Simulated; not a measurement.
# Lu2C: what a guessed cell relaxes into, part 2 of 2

The task: take a trial cell of Lu2C to zero force and stress.

DFT PBE, scalar-relativistic, plane waves, PAW. The steps go on from the part before.

### 4 Relaxation on the finer mesh

The end of the coarse run is made exact in the group found at a tolerance of 0.06 Å and reduced to its primitive cell.

The input, input.yaml:

```yaml
crystal:
  lattice:
    - [4.6076896692, 0.0, 0.0]
    - [-2.3038448346, 3.9903763063, 0.0]
    - [0.0, 0.0, 3.1176669087]
  atoms:
    - { symbol: Lu, position: [0.3333333333, 0.6666666667, 0.0] }
    - { symbol: Lu, position: [0.6666666667, 0.3333333333, 0.0] }
    - { symbol: C, position: [0.0, 0.0, 0.0] }
basis:
  ecutwfc: 420
kpoints:
  mp_grid: { grid: [12, 12, 14] }
hamiltonian:
  xc: pbe
scf:
  occupations: { method: gaussian, width: 0.1 }
output:
  forces: true
  stress: true
  eigenvalues: true
  write_density: true
  write_potential: true
  elf: true
  volumetric_format: npy
relax:
  adjacent_minimum: "off"
  f_tol: 0.01
  max_steps: 80
  cell: { stress_tol: 0.05 }
```

Run with:

```
dft run input.yaml --threads 1 --pin off --max-ram 2048MiB --backend cpu --events-out ev --progress --plain --runs-dir out
```

The program printed:

```text
Warning: RAYON_NUM_THREADS=1 ignored (pool sized by the plan → 1); use --threads N
Engine: dft, x86_64-unknown-linux-gnu
Pseudopotentials: kind: paw
Pseudopotential: Lu, paw, valence charge 25, recommended cutoff 420 eV (normal), Lu.paw
Pseudopotential: C, paw, valence charge 4, recommended cutoff 420 eV (normal), C.paw
Functional definition: PBE
  parameter kappa = 0.804
  parameter beta = 0.06672455060314922
  exchange = pbe_x(kappa = kappa, mu = beta*pi^2/3)
  correlation = pbe_c(beta = beta)
Crystal: 3 atoms, lattice volume = 57.323 Å³
Basis set: ecut = 420 eV, 1109 PW (Γ), exchange–correlation on 64×64×48 points (8 copies of the dense FFT grid, shifted against one another)
Bands: 33, of which v1, the nominal top of the filled ones, is band 27 counted from 1 (26 counted from 0)
Symmetry: 24 space group operations
Space group: P6/mmm (ITA 191), of the structure as read, at distance tolerance 3.9e-5 Å
k-points: 152 of 2016
Non-local potential: Lu, projectors of the file, l = 0: 3, l = 1: 2, l = 2: 2, l = 3: 3
Non-local potential: C, projectors of the file, l = 0: 2, l = 1: 2, l = 2: 1
PAW form: soft (Blöchl's): semilocal exchange-correlation on the pseudo side does not see the compensation charge
PAW one-centre angular grid: Lu, 590 points (default); XC on 64 Gauss nodes
PAW one-centre angular grid: C, 110 points (default); XC on 64 Gauss nodes
Initial density: superposition of atomic densities (neutral atoms: chi_scale 0, normalization atom), corrected by the library's trained network
Initial wavefunctions: pseudopotential atomic-orbital guess
Functional: x = pbe(κ = 0.804, μ = 0.2195149727645171), c = pbe(β = 0.06672455060314922)
SCF iter   1: F=—  HF=-29711.316412 eV  |F-HF|=—  |Δ(HF+E_count)|=         —  Δρ=9.92e-3  dr2=1.11e-1  ethr=1.77e-3  ⟨swp⟩=5.5  Hψ=24136  notcnv=0  defer=1
preconditioner: auto → Kerker (q_TF=auto, 2.701 Å⁻¹)  [metal: Δε(μ)=0.010 eV  Ē_g=12.396 eV  σ=0.100 eV  W_gap=0.06  n_scr=20 (ndim 8)  ℏωp=34.7 eV  f_vac=0.000  D(μ)=2.88/eV (n_scr^D=26)]
SCF iter   2: F=—  HF=-29711.299090 eV  |F-HF|=—  |Δ(HF+E_count)|=   1.73e-2  Δρ=4.31e-3  dr2=1.34e-2  ethr=2.05e-4  ⟨swp⟩=2.8  Hψ=11078  notcnv=0  defer=83
SCF iter   3: F=—  HF=-29711.297955 eV  |F-HF|=—  |Δ(HF+E_count)|=   1.14e-3  Δρ=2.07e-3  dr2=2.88e-3  ethr=2.48e-5  ⟨swp⟩=2.0  Hψ=5584  notcnv=0  defer=85
SCF iter   4: F=—  HF=-29711.298163 eV  |F-HF|=—  |Δ(HF+E_count)|=   2.08e-4  Δρ=9.97e-4  dr2=4.18e-4  ethr=5.34e-6  ⟨swp⟩=3.0  Hψ=10777  notcnv=0  defer=83
SCF iter   5: F=—  HF=-29711.297644 eV  |F-HF|=—  |Δ(HF+E_count)|=   5.19e-4  Δρ=5.55e-4  dr2=1.05e-4  ethr=7.74e-7  ⟨swp⟩=3.0  Hψ=12278  notcnv=0  defer=85
SCF iter   6: F=—  HF=-29711.297651 eV  |F-HF|=—  |Δ(HF+E_count)|=   6.88e-6  Δρ=1.66e-4  dr2=1.53e-5  ethr=1.94e-7  ⟨swp⟩=3.7  Hψ=11938  notcnv=0  defer=84
SCF iter   7: F=—  HF=-29711.297625 eV  |F-HF|=—  |Δ(HF+E_count)|=   2.61e-5  Δρ=5.89e-5  dr2=2.11e-6  ethr=2.82e-8  ⟨swp⟩=2.9  Hψ=11363  notcnv=0  defer=84
SCF iter   8: F=—  HF=-29711.297625 eV  |F-HF|=—  |Δ(HF+E_count)|=   1.75e-7  Δρ=1.74e-5  dr2=1.82e-7  ethr=3.91e-9  ⟨swp⟩=2.6  Hψ=10001  notcnv=0  defer=85
SCF iter   9: F=-29711.297625 eV  HF=-29711.297625 eV  |F-HF|=3.61e-9  |Δ(HF+E_count)|=   2.73e-8  Δρ=2.98e-6  dr2=5.78e-9  ethr=1.85e-10  ⟨swp⟩=18.2  Hψ=54765  notcnv=0
SCF 1 converged in 9 iterations: F = -29711.297625 eV  dr2 = 5.78e-9
relax step   1: F+E_penalty+E_count = -29711.29762496 eV  Δ(F+E_penalty+E_count) = +0.000e0 eV  max|allowed force component| = 9.252e-17 eV/Å  Δτ_max = 0.0000 Å  P = +0.227 GPa  Ω = 57.323 Å³  (9 SCF iters, dr2 threshold 1.00e-7 eV, accepted)
Crystal: 3 atoms, lattice volume = 57.013 Å³
Basis set: ecut = 420 eV, 1121 PW (Γ), exchange–correlation on 64×64×48 points (8 copies of the dense FFT grid, shifted against one another)
Initial density: handed on by an earlier stage of this run
Initial wavefunctions: those handed on with the density
iter 1 solved again at ethr=1.12e-5 eV; its pass at ethr=3.10e-3 eV (dr2=6.02e-3 eV) is discarded
SCF iter   1: F=—  HF=-29711.298245 eV  |F-HF|=—  |Δ(HF+E_count)|=         —  Δρ=2.09e-3  dr2=5.79e-3  ethr=1.12e-5  ⟨swp⟩=3.4  Hψ=37527  notcnv=0
preconditioner: auto → Kerker (q_TF=auto, 2.704 Å⁻¹)  [metal: Δε(μ)=0.004 eV  Ē_g=12.349 eV  σ=0.100 eV  W_gap=0.02  n_scr=20 (ndim 8)  ℏωp=34.8 eV  f_vac=0.000  D(μ)=2.75/eV (n_scr^D=26)]
SCF iter   2: F=—  HF=-29711.297340 eV  |F-HF|=—  |Δ(HF+E_count)|=   9.04e-4  Δρ=1.10e-3  dr2=1.33e-3  ethr=1.07e-5  ⟨swp⟩=1.9  Hψ=5851  notcnv=0
SCF iter   3: F=—  HF=-29711.297016 eV  |F-HF|=—  |Δ(HF+E_count)|=   3.24e-4  Δρ=4.30e-4  dr2=2.05e-4  ethr=2.47e-6  ⟨swp⟩=2.3  Hψ=8952  notcnv=0
SCF iter   4: F=—  HF=-29711.297024 eV  |F-HF|=—  |Δ(HF+E_count)|=   7.66e-6  Δρ=3.65e-4  dr2=5.42e-5  ethr=3.79e-7  ⟨swp⟩=3.8  Hψ=13951  notcnv=0
SCF iter   5: F=—  HF=-29711.296930 eV  |F-HF|=—  |Δ(HF+E_count)|=   9.41e-5  Δρ=8.58e-5  dr2=3.59e-6  ethr=1.00e-7  ⟨swp⟩=3.5  Hψ=13093  notcnv=0
SCF iter   6: F=-29711.296930 eV  HF=-29711.296930 eV  |F-HF|=2.32e-7  |Δ(HF+E_count)|=   3.09e-7  Δρ=2.04e-5  dr2=2.15e-7  ethr=5.56e-10  ⟨swp⟩=15.9  Hψ=67207  notcnv=0
SCF 2 converged in 6 iterations: F = -29711.296930 eV  dr2 = 2.15e-7
  Residual-converged pass: ⟨swp⟩=1.0  Hψ=5626  notcnv=0  max |occ|·‖R‖ = 7.1e-9 eV (tolerance 1.0e-8 eV)  dr2=2.15e-7  dr2_onsite=2.36e-7  max |Δocc| = 2.3e-11
relax step   2: F+E_penalty+E_count = -29711.29692958 eV  Δ(F+E_penalty+E_count) = +6.954e-4 eV  max|allowed force component| = 1.295e-16 eV/Å  Δτ_max = 0.0000 Å  P = +0.318 GPa  Ω = 57.013 Å³  energy of the carried Pulay correction = +1.029e-4 eV  (6 SCF iters, dr2 threshold 3.00e-7 eV, rejected (line search))
Crystal: 3 atoms, lattice volume = 57.317 Å³
Basis set: ecut = 420 eV, 1133 PW (Γ), exchange–correlation on 64×64×48 points (8 copies of the dense FFT grid, shifted against one another)
iter 1 solved again at ethr=3.77e-6 eV; its pass at ethr=3.10e-3 eV (dr2=2.03e-3 eV) is discarded
SCF iter   1: F=—  HF=-29711.299235 eV  |F-HF|=—  |Δ(HF+E_count)|=         —  Δρ=1.22e-3  dr2=1.96e-3  ethr=3.77e-6  ⟨swp⟩=3.0  Hψ=33716  notcnv=0
preconditioner: auto → Kerker (q_TF=auto, 2.701 Å⁻¹)  [metal: Δε(μ)=0.007 eV  Ē_g=12.353 eV  σ=0.100 eV  W_gap=0.04  n_scr=20 (ndim 8)  ℏωp=34.7 eV  f_vac=0.000  D(μ)=2.78/eV (n_scr^D=26)]
SCF iter   2: F=—  HF=-29711.298927 eV  |F-HF|=—  |Δ(HF+E_count)|=   3.07e-4  Δρ=6.43e-4  dr2=4.64e-4  ethr=3.64e-6  ⟨swp⟩=1.9  Hψ=5273  notcnv=0
SCF iter   3: F=—  HF=-29711.298825 eV  |F-HF|=—  |Δ(HF+E_count)|=   1.03e-4  Δρ=2.62e-4  dr2=6.78e-5  ethr=8.59e-7  ⟨swp⟩=2.0  Hψ=8625  notcnv=0
SCF iter   4: F=—  HF=-29711.298806 eV  |F-HF|=—  |Δ(HF+E_count)|=   1.91e-5  Δρ=2.40e-4  dr2=3.41e-5  ethr=1.25e-7  ⟨swp⟩=3.3  Hψ=12416  notcnv=0
SCF iter   5: F=—  HF=-29711.298779 eV  |F-HF|=—  |Δ(HF+E_count)|=   2.67e-5  Δρ=4.88e-5  dr2=1.38e-6  ethr=6.32e-8  ⟨swp⟩=3.3  Hψ=11827  notcnv=0
SCF iter   6: F=—  HF=-29711.298779 eV  |F-HF|=—  |Δ(HF+E_count)|=   3.34e-7  Δρ=1.92e-5  dr2=1.83e-7  ethr=2.55e-9  ⟨swp⟩=3.2  Hψ=12253  notcnv=0
SCF iter   7: F=—  HF=-29711.298779 eV  |F-HF|=—  |Δ(HF+E_count)|=   5.64e-9  Δρ=4.55e-6  dr2=1.46e-8  ethr=3.40e-10  ⟨swp⟩=2.6  Hψ=10702  notcnv=0
SCF iter   8: F=—  HF=-29711.298779 eV  |F-HF|=—  |Δ(HF+E_count)|=   1.42e-9  Δρ=1.40e-6  dr2=1.66e-9  ethr=2.70e-11  ⟨swp⟩=2.2  Hψ=8977  notcnv=0
SCF iter   9: F=—  HF=-29711.298779 eV  |F-HF|=—  |Δ(HF+E_count)|=  1.82e-11  Δρ=4.81e-7  dr2=1.27e-10  ethr=3.08e-12  ⟨swp⟩=2.1  Hψ=8261  notcnv=0
SCF iter  10: F=-29711.298779 eV  HF=-29711.298779 eV  |F-HF|=2.55e-11  |Δ(HF+E_count)|=  1.82e-11  Δρ=2.33e-7  dr2=1.96e-11  ethr=1.00e-12  ⟨swp⟩=10.7  Hψ=42517  notcnv=0
SCF 3 converged in 10 iterations: F = -29711.298779 eV  dr2 = 1.96e-11
relax step   3: F+E_penalty+E_count = -29711.29877873 eV  Δ(F+E_penalty+E_count) = -1.154e-3 eV  max|allowed force component| = 1.480e-16 eV/Å  Δτ_max = 0.0000 Å  P = +0.113 GPa  Ω = 57.317 Å³  energy of the carried Pulay correction = -6.659e-5 eV  (10 SCF iters, accepted)
Crystal: 3 atoms, lattice volume = 57.414 Å³
iter 1 solved again at ethr=1.70e-8 eV; its pass at ethr=3.10e-3 eV (dr2=9.21e-6 eV) is discarded
SCF iter   1: F=—  HF=-29711.298753 eV  |F-HF|=—  |Δ(HF+E_count)|=         —  Δρ=1.48e-4  dr2=8.90e-6  ethr=1.70e-8  ⟨swp⟩=3.8  Hψ=32231  notcnv=0
preconditioner: auto → Kerker (q_TF=auto, 2.701 Å⁻¹)  [metal: Δε(μ)=0.010 eV  Ē_g=12.348 eV  σ=0.100 eV  W_gap=0.06  n_scr=20 (ndim 8)  ℏωp=34.7 eV  f_vac=0.000  D(μ)=2.81/eV (n_scr^D=26)]
SCF iter   2: F=—  HF=-29711.298731 eV  |F-HF|=—  |Δ(HF+E_count)|=   2.29e-5  Δρ=6.07e-5  dr2=2.89e-6  ethr=1.65e-8  ⟨swp⟩=3.0  Hψ=12102  notcnv=0
SCF iter   3: F=—  HF=-29711.298730 eV  |F-HF|=—  |Δ(HF+E_count)|=   9.23e-7  Δρ=5.52e-5  dr2=1.82e-6  ethr=5.35e-9  ⟨swp⟩=3.0  Hψ=11277  notcnv=0
SCF iter   4: F=—  HF=-29711.298729 eV  |F-HF|=—  |Δ(HF+E_count)|=   6.42e-7  Δρ=1.95e-5  dr2=3.39e-7  ethr=3.37e-9  ⟨swp⟩=2.6  Hψ=11063  notcnv=0
SCF iter   5: F=-29711.298729 eV  HF=-29711.298729 eV  |F-HF|=6.48e-9  |Δ(HF+E_count)|=   7.66e-8  Δρ=5.55e-6  dr2=2.66e-8  ethr=9.16e-11  ⟨swp⟩=12.4  Hψ=55691  notcnv=0
SCF 4 converged in 5 iterations: F = -29711.298729 eV  dr2 = 2.66e-8
relax step   4: F+E_penalty+E_count = -29711.29872897 eV  Δ(F+E_penalty+E_count) = +4.977e-5 eV  max|allowed force component| = 4.934e-17 eV/Å  Δτ_max = 0.0000 Å  P = +0.000 GPa  Ω = 57.414 Å³  energy of the carried Pulay correction = -1.529e-4 eV  (5 SCF iters, dr2 threshold 4.95e-8 eV, accepted)
Initial wavefunctions: pseudopotential atomic-orbital guess (no wavefunctions were taken with the density)
iter 1 solved again at ethr=8.79e-8 eV; its pass at ethr=3.10e-3 eV (dr2=4.74e-5 eV) is discarded
SCF iter   1: F=—  HF=-29711.298910 eV  |F-HF|=—  |Δ(HF+E_count)|=         —  Δρ=2.77e-5  dr2=5.91e-8  ethr=8.79e-8  ⟨swp⟩=5.2  Hψ=46297  notcnv=0
preconditioner: auto → Kerker (q_TF=auto, 2.701 Å⁻¹)  [metal: Δε(μ)=0.011 eV  Ē_g=12.346 eV  σ=0.100 eV  W_gap=0.06  n_scr=20 (ndim 8)  ℏωp=34.7 eV  f_vac=0.000  D(μ)=2.81/eV (n_scr^D=26)]
SCF iter   2: F=—  HF=-29711.298891 eV  |F-HF|=—  |Δ(HF+E_count)|=   1.97e-5  Δρ=1.47e-5  dr2=1.61e-8  ethr=1.09e-10  ⟨swp⟩=3.8  Hψ=14400  notcnv=0
SCF iter   3: F=—  HF=-29711.298891 eV  |F-HF|=—  |Δ(HF+E_count)|=   4.07e-7  Δρ=2.78e-6  dr2=4.03e-9  ethr=2.99e-11  ⟨swp⟩=2.1  Hψ=9057  notcnv=0
SCF iter   4: F=—  HF=-29711.298891 eV  |F-HF|=—  |Δ(HF+E_count)|=   5.53e-9  Δρ=2.09e-6  dr2=1.49e-9  ethr=7.47e-12  ⟨swp⟩=3.1  Hψ=11350  notcnv=0
SCF iter   5: F=—  HF=-29711.298891 eV  |F-HF|=—  |Δ(HF+E_count)|=   3.98e-9  Δρ=1.35e-6  dr2=5.20e-10  ethr=2.77e-12  ⟨swp⟩=3.0  Hψ=12328  notcnv=0
SCF iter   6: F=—  HF=-29711.298891 eV  |F-HF|=—  |Δ(HF+E_count)|=   2.89e-9  Δρ=3.65e-7  dr2=1.70e-10  ethr=1.00e-12  ⟨swp⟩=2.2  Hψ=8729  notcnv=0
SCF iter   7: F=-29711.298891 eV  HF=-29711.298891 eV  |F-HF|=0.00e0  |Δ(HF+E_count)|=  7.28e-12  Δρ=1.15e-7  dr2=6.42e-12  ethr=1.00e-12  ⟨swp⟩=7.6  Hψ=38916  notcnv=0
SCF 5 converged in 7 iterations: F = -29711.298891 eV  dr2 = 6.42e-12
relax step   5: F+E_penalty+E_count = -29711.29889095 eV  Δ(F+E_penalty+E_count) = -1.620e-4 eV  max|allowed force component| = 3.701e-17 eV/Å  Δτ_max = 0.0000 Å  P = +0.003 GPa  Ω = 57.414 Å³  stress off target by 5.24e-3 GPa  SCF on the basis re-selected at this cell (its energy is not comparable with the rows above)  (7 SCF iters)
basis re-selected at this cell: Δ(F+E_penalty+E_count) = -1.620e-4 eV, ΔP = +0.003 GPa vs the last step (what re-selecting the basis moved, of the pressure what is left beyond the Pulay correction that the steps carried, after the strain that the cell walked since its last selection, with what the two solves' SCF thresholds leave and, on support functions, any second-order correction that the steps lacked; it is no measure of the basis error at this ecutwfc). This SCF's stress stands 5.24e-3 GPa from its target on what of the cell is left free (relax.cell.stress_tol is 5.00e-2 GPa) and its largest allowed force component is 3.70e-17 eV/Å (relax.f_tol is 1.00e-2 eV/Å): within both
SCF converged after 7 iterations
Free energy (F): -29711.298891 eV
Harris-Foulkes:  -29711.298891 eV  (|F-HF|=0.00e0)
Internal energy: -29711.284850 eV  (E = F + TS)
E sigma→0 (E₀):  -29711.291871 eV
Entropy (-TS):   -0.014041 eV (-4.680 meV/atom)
Fermi energy:    14.878774 eV
--- Per-component energies (eV) ---
  E_band       = 84.324244
  E_kinetic    = 927.097763
  E_local      = -13799.910013  (includes V_loc(G=0)·N_el)
  E_nonlocal   = 1179.342133
  E_hartree    = 5829.764232
  E_xc         = -485.535217
  E_vxc        = -577.773920  (∫ρ·V_xc dr)
  E_paw        = -14847.624941  (= ΣΔE_a)
  E_vpaw       = 696.039477  (= ΣTr[D̂ρ^β])
  E_aug_tail   = 0.000080  (compensation charges beyond the density's cutoff)
  E_ewald      = -8514.418888
  E_smearing   = -0.014041  (= −TS)
  E_closure    = -0.000000  (closes the sum)
  Σ components = -29711.298891   (vs F -29711.298891, Δ=0.00e0)
--- Forces (eV/Å), atoms counted from 1 ---
  atom   1  Lu    -0.00000000    -0.00000000     0.00000000
  atom   2  Lu     0.00000000     0.00000000     0.00000000
  atom   3  C      0.00000000     0.00000000     0.00000000
  max |Σ_I F_I| component: 5.55e-17 eV/Å
--- Stress (GPa, compression-positive) ---
        0.005237       0.000000       0.000000
        0.000000       0.005237       0.000000
        0.000000       0.000000      -0.001989
  P = ⅓ Tr σ = 0.0028 GPa (0.028 kbar)
--- Band table (eV; the first three rows and the last of 152) ---
  k-point 0: bands = ["-41.3926", "-41.0524", "-12.8882", "-12.8882", "-11.6633", "-11.3577", "-11.3577", "-11.2520", "4.6492", "9.6609", "9.7219", "9.8678", "9.8678", "9.9316", "9.9316", "9.9520", "9.9763", "9.9763", "9.9858", "9.9858", "10.0355", "10.0443", "10.0980", "12.1195", "12.1195", "12.1216", "16.0119", "16.6076", "16.6278", "17.2848", "17.2848", "18.6471", "18.6471"]
  k-point 1: bands = ["-41.3906", "-41.0505", "-12.8838", "-12.8838", "-11.7025", "-11.3545", "-11.3545", "-11.2845", "4.6977", "9.6636", "9.7223", "9.8701", "9.8701", "9.9305", "9.9305", "9.9444", "9.9778", "9.9778", "9.9846", "9.9846", "10.0356", "10.0443", "10.0900", "12.1542", "12.1542", "12.2590", "16.2383", "16.4009", "16.7238", "17.1053", "17.1053", "18.5302", "18.5302"]
  k-point 2: bands = ["-41.3850", "-41.0454", "-12.8713", "-12.8713", "-11.8108", "-11.3745", "-11.3458", "-11.3458", "4.8361", "9.6702", "9.7231", "9.8763", "9.8763", "9.9256", "9.9284", "9.9284", "9.9749", "9.9749", "9.9884", "9.9884", "10.0358", "10.0444", "10.0698", "12.2545", "12.2545", "12.6181", "16.0375", "16.5866", "16.5866", "16.8543", "16.9041", "18.3954", "18.3954"]
  k-point 151: bands = ["-41.1857", "-41.1857", "-13.0161", "-12.1455", "-12.1455", "-12.0663", "-12.0663", "-11.0374", "6.3240", "9.8166", "9.8166", "9.8197", "9.8663", "9.8663", "9.8680", "9.8680", "9.9685", "9.9839", "9.9839", "10.0117", "10.0117", "10.0332", "10.0759", "11.3572", "13.4264", "13.4264", "14.6335", "14.6335", "16.2310", "16.2943", "16.4837", "16.4837", "20.8464"]
--- Relaxed structure (4 steps of the walk, 3 accepted, 1 SCFs on fresh bases) ---
  F+E_penalty+E_count = -29711.29889095 eV   max|allowed force component| = 3.701e-17 eV/Å   (the final SCF, on the basis selected at the relaxed cell)
  cell:  # Å, volume = 57.4137 Å³
    - [4.621634580287842, -3.9925009999098286e-52, 0.0]
    - [-2.310817290143921, 4.002452953537903, -1.0499997621276047e-19]
    - [0.0, -8.203611041312287e-20, 3.1037979733217185]
  atoms:
    - { symbol: Lu, position: [0.33333333333333337, 0.6666666666666667, -2.1064858766735392e-35] }
    - { symbol: Lu, position: [0.6666666666666667, 0.33333333333333337, 2.858802261199803e-35] }
    - { symbol: C, position: [1.3406769162700865e-36, 2.681353832540173e-36, 3.622271631530685e-71] }
```

Run time: 88 s. Hardware: 1 thread of Intel Xeon Platinum 8375C at 2.90GHz (Ice Lake), shared host; peak memory 0.58 GiB.

Relaxation path:

| step | energy from step 1 (eV/cell) | largest force component (eV/Å) | pressure (GPa) | volume (Å³) |
| --- | --- | --- | --- | --- |
| 1 | 0.0000 | 0.0000 | 0.23 | 57.32 |
| 2 | 0.0007 | 0.0000 | 0.32 | 57.01 |
| 3 | -0.0012 | 0.0000 | 0.11 | 57.32 |
| 4 | -0.0011 | 0.0000 | 0.00 | 57.41 |
| 5 | -0.0013 | 0.0000 | 0.00 | 57.41 |

Step 1 is the start. Step 5 repeats the geometry before it on a plane-wave basis chosen anew for that cell, so its energy need not be comparable with the rows above. Step 2 was tried and not accepted.

|  | before | after | change |
| --- | --- | --- | --- |
| a (Å) | 4.608 | 4.622 | +0.3 % |
| b (Å) | 4.608 | 4.622 | +0.3 % |
| c (Å) | 3.118 | 3.104 | -0.4 % |
| volume (Å³/atom) | 19.11 | 19.14 | +0.2 % |
| shortest distance (Å) | 2.660 | 2.668 | +0.3 % |
| space group (0.01 Å) | P6/mmm | P6/mmm | same |

The run keeps the 24 symmetry operations of the start, so it could not have lowered the symmetry.

Density in a lattice plane of the grid's cell (edges 4.62 and 4.62 Å, at 0.000 of the third edge), which holds Lu and C.

Values in e/Å³, 12 rows by 12 columns:
```
 1.66  0.98  0.41  0.24  0.32  0.57  0.57  0.32  0.24  0.41  0.98  1.66
 0.75  0.41  0.27  0.55  2.39  4.60  2.39  0.55  0.27  0.41  0.75  0.98
 0.31  0.24  0.55  4.41 19.72 19.73  4.41  0.55  0.24  0.31  0.41  0.41
 0.20  0.32  2.39 19.72 47.47 19.72  2.39  0.32  0.20  0.24  0.27  0.24
 0.21  0.57  4.60 19.73 19.72  4.60  0.57  0.21  0.32  0.55  0.55  0.32
 0.24  0.57  2.39  4.41  2.39  0.57  0.24  0.57  2.39  4.41  2.39  0.57
 0.21  0.32  0.55  0.55  0.32  0.21  0.57  4.60 19.72 19.73  4.60  0.57
 0.20  0.24  0.27  0.24  0.20  0.32  2.39 19.72 47.47 19.72  2.39  0.32
 0.31  0.41  0.41  0.31  0.24  0.55  4.41 19.73 19.72  4.41  0.55  0.24
 0.75  0.98  0.75  0.41  0.27  0.55  2.39  4.60  2.39  0.55  0.27  0.41
 1.66  1.66  0.98  0.41  0.24  0.32  0.57  0.57  0.32  0.24  0.41  0.98
 1.46  1.66  0.75  0.31  0.20  0.21  0.24  0.21  0.20  0.31  0.75  1.66
```
Columns run along the first of these edges and rows up along the second, over one cell in 12 and 12 even steps from the bottom left corner. Atoms in the plane (fractional): Lu at (0.33, 0.67), Lu at (0.67, 0.33), C at (0.00, 0.00).

ELF in the same plane.

Values, 12 rows by 12 columns:
```
0.65 0.88 0.78 0.24 0.13 0.28 0.28 0.13 0.24 0.78 0.88 0.66
0.88 0.78 0.23 0.24 0.69 0.81 0.69 0.23 0.23 0.78 0.89 0.88
0.67 0.24 0.24 0.79 0.87 0.87 0.78 0.24 0.24 0.67 0.78 0.78
0.19 0.13 0.69 0.87 0.80 0.87 0.69 0.13 0.19 0.24 0.23 0.24
0.07 0.28 0.81 0.87 0.87 0.81 0.28 0.08 0.13 0.24 0.23 0.13
0.06 0.28 0.69 0.78 0.69 0.28 0.06 0.28 0.69 0.78 0.69 0.28
0.07 0.13 0.23 0.24 0.13 0.08 0.28 0.81 0.87 0.87 0.81 0.28
0.19 0.24 0.23 0.24 0.19 0.13 0.69 0.87 0.80 0.87 0.69 0.13
0.67 0.78 0.78 0.67 0.24 0.24 0.78 0.87 0.87 0.79 0.24 0.24
0.88 0.88 0.89 0.78 0.23 0.23 0.69 0.81 0.69 0.24 0.23 0.78
0.65 0.66 0.88 0.78 0.24 0.13 0.28 0.28 0.13 0.24 0.78 0.88
0.02 0.65 0.88 0.67 0.19 0.07 0.06 0.07 0.19 0.67 0.88 0.65
```
Columns run along the first of these edges and rows up along the second, over one cell in 12 and 12 even steps from the bottom left corner. Atoms in the plane (fractional): Lu at (0.33, 0.67), Lu at (0.67, 0.33), C at (0.00, 0.00).

Both are smooth fields of the valence electrons: close to the nuclei they are not physical.

Maxima of ELF outside the ion cores: 0.89 in the shell around C, 0.8 Å from C; 0.67 between the atoms, 2.0 Å from Lu.

### 5 What came out

What follows sums up all 2 parts. Changes of volume or cell count from the first structure of part 1.

```
                              quantity                                                                       value
symmetry at the end (tolerance 0.05 Å)                                                space group P6/mmm (No. 191)
                     conventional cell  a = 4.622 Å, b = 4.622 Å, c = 3.104 Å, α = 90.00°, β = 90.00°, γ = 120.00°
                                volume                                                               19.14 Å³/atom
              energy over the elements                                                               +1.50 eV/atom
                       gap on the mesh                                                                none (metal)
```

In words: The space group P6/mmm (No. 191) is kept, and the volume per atom grows by 6.2 % from the first guess. The formation energy is positive, so the separate elements lie lower. No finished test with a distortion of lower symmetry is shown, so the end may be a saddle point. The runs treat Lu without spin-orbit coupling.
